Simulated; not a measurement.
# Hg: the cost of one run

Computed with an electronic-structure code (DFT r2SCAN, scalar-relativistic, plane waves, PAW, unless a step's input says otherwise).

1 further run of the same task is left out (set aside as unsound or not needed). Runs told in other sessions of the task aren't counted.

## Step 1: The starting structure

The structure is hexagonal, space group P6_3/mmc (No. 194). Conventional cell: a = 2.962 Å, b = 2.962 Å, c = 5.797 Å, α = 90.00°, β = 90.00°, γ = 120.00°. Cd (site symmetry -6m2) has 12 Cd at 2.96 to 3.37 Å in its first shell of neighbours.

As a file:

```
Cd
1.0
     2.96178    0.00000    0.00000
    -1.48089    2.56498    0.00000
     0.00000    0.00000    5.79703
Cd
2
Direct
  0.33333 0.66667 0.25000
  0.66667 0.33333 0.75000
```

This cell was relaxed beforehand with the same method: volume 22.02 Å³/atom, gap on the mesh none (metal).

## Step 2: The substitution Cd → Hg

The start of Hg: fractional positions of relaxed Cd, cell scaled by 0.943, a guess from tabulated radii.

## Step 3: A first look at the start (Hg)

The input, input.yaml:

```yaml
crystal:
  lattice:
    - [2.7923107152, 0.0, 0.0]
    - [-1.3961553576, 2.4182120146, 0.0]
    - [0.0, 0.0, 5.4653194026]
  atoms:
    - { symbol: Hg, position: [0.3333333333, 0.6666666667, 0.25] }
    - { symbol: Hg, position: [0.6666666667, 0.3333333333, 0.75] }
basis:
  ecutwfc: 500
kpoints:
  mp_grid: { grid: [6, 6, 4] }
hamiltonian:
  xc: r2scan
scf:
  occupations: { method: gaussian, width: 0.1 }
output:
  forces: true
  stress: true
  eigenvalues: true
```

Run with:

```
> dft run input.yaml --threads 1 --pin off --max-ram 2560MiB --backend cpu --events-out ev --progress --plain --runs-dir out
```

**Question.** How long does this run take on 1 thread of Arm Neoverse V2, shared host, and how much memory does it need?

About 2.5 s, with a peak of 0.37 GiB.
